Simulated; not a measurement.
# Be3Zn2Te5: a trial structure relaxed, part 4 of 4

The task: take a trial cell of Be3Zn2Te5 to zero force and stress.

DFT PBE, scalar-relativistic, plane waves, PAW. Earlier steps stand in the parts before.

**5. Changing settings: occupations.method cold, occupations.width 0.005**

input.yaml

```yaml
crystal:
  lattice:
    - [1.9427908396, 1.1216708142, 16.1752824105]
    - [-1.9427908396, 1.1216708142, 16.1752824105]
    - [0.0, -2.2433416285, 16.1752824105]
  atoms:
    - { symbol: Be, position: [0.0, 0.0, 0.0] }
    - { symbol: Be, position: [0.1999559007, 0.1999559007, 0.1999559007] }
    - { symbol: Be, position: [0.8000440993, 0.8000440993, 0.8000440993] }
    - { symbol: Zn, position: [0.4002992679, 0.4002992679, 0.4002992679] }
    - { symbol: Zn, position: [0.5997007321, 0.5997007321, 0.5997007321] }
    - { symbol: Te, position: [0.6971638058, 0.6971638058, 0.6971638058] }
    - { symbol: Te, position: [0.3028361942, 0.3028361942, 0.3028361942] }
    - { symbol: Te, position: [0.8951547817, 0.8951547817, 0.8951547817] }
    - { symbol: Te, position: [0.5, 0.5, 0.5] }
    - { symbol: Te, position: [0.1048452183, 0.1048452183, 0.1048452183] }
basis:
  ecutwfc: 420
kpoints:
  mp_grid: { grid: [12, 12, 12] }
hamiltonian:
  xc: pbe
scf:
  occupations: { method: cold, width: 0.005 }
output:
  forces: true
  eigenvalues: true
  stress: true
```

Run with:

```console
> dft run input.yaml --threads 4 --pin off --max-ram 8192MiB --backend cpu --events-out ev --progress --plain --runs-dir out
```

The program printed, shortened:

```text
Warning: RAYON_NUM_THREADS=4 ignored (pool sized by the plan → 4); use --threads N
[...]
Pseudopotentials: kind: paw
Pseudopotential: Be, paw, valence charge 2, recommended cutoff 420 eV (normal), Be.paw
Pseudopotential: Zn, paw, valence charge 12, recommended cutoff 420 eV (normal), Zn.paw
Pseudopotential: Te, paw, valence charge 16, recommended cutoff 420 eV (normal), Te.paw
Functional definition: PBE
[...]
Crystal: 10 atoms, lattice volume = 211.492 Å³
[...]
  atom   5  Zn     0.00000000    -0.00000000     0.00409119
  atom   6  Te    -0.00000000     0.00000000    -0.00020336
  atom   7  Te     0.00000000    -0.00000000     0.00020336
  atom   8  Te    -0.00000000     0.00000000    -0.00476507
[...]
--- Stress (GPa, compression-positive) ---
       -0.004866       0.000000      -0.000000
        0.000000      -0.004866      -0.000000
       -0.000000      -0.000000       0.028445
  P = ⅓ Tr σ = 0.0062 GPa (0.062 kbar)
--- Band table (eV; the first three rows and the last of 189) ---
[...]
```

Run time: 69 s. Hardware: 4 threads of Arm Neoverse N1, shared host; peak memory 1.8 GiB.

```csv
run,ending,energy change,pressure (GPa),gap (eV),force (eV/Å),cycles,time
step 4,converged,0,0.0,0.00,0.00,-,5.4 min
variant,converged,0.0 meV/atom (σ→0),0.0,0.00,0.00,8,69 s
```

Changing the smearing leaves the energy as it was (0.0 meV/atom).

**6. Outcome**

The summary covers parts 1 to 4. Changes of volume or cell count from the first structure of part 1.

| quantity | value |
| --- | --- |
| symmetry at the end (tolerance 0.05 Å) | space group R-3m (No. 166) |
| conventional cell | a = 3.886 Å, b = 3.886 Å, c = 48.526 Å, α = 90.00°, β = 90.00°, γ = 120.00° |
| volume | 21.15 Å³/atom |
| energy over the elements | +0.03 eV/atom |
| gap on the mesh | none (metal) |

What this shows: The space group R-3m (No. 166) is kept, and the volume per atom shrinks by 5.5 % from the first guess. The formation energy of this structure is too near zero to say whether it is bound against the elements. No finished test with a distortion of lower symmetry is shown, so the end may be a saddle point. The runs treat Te without spin-orbit coupling.
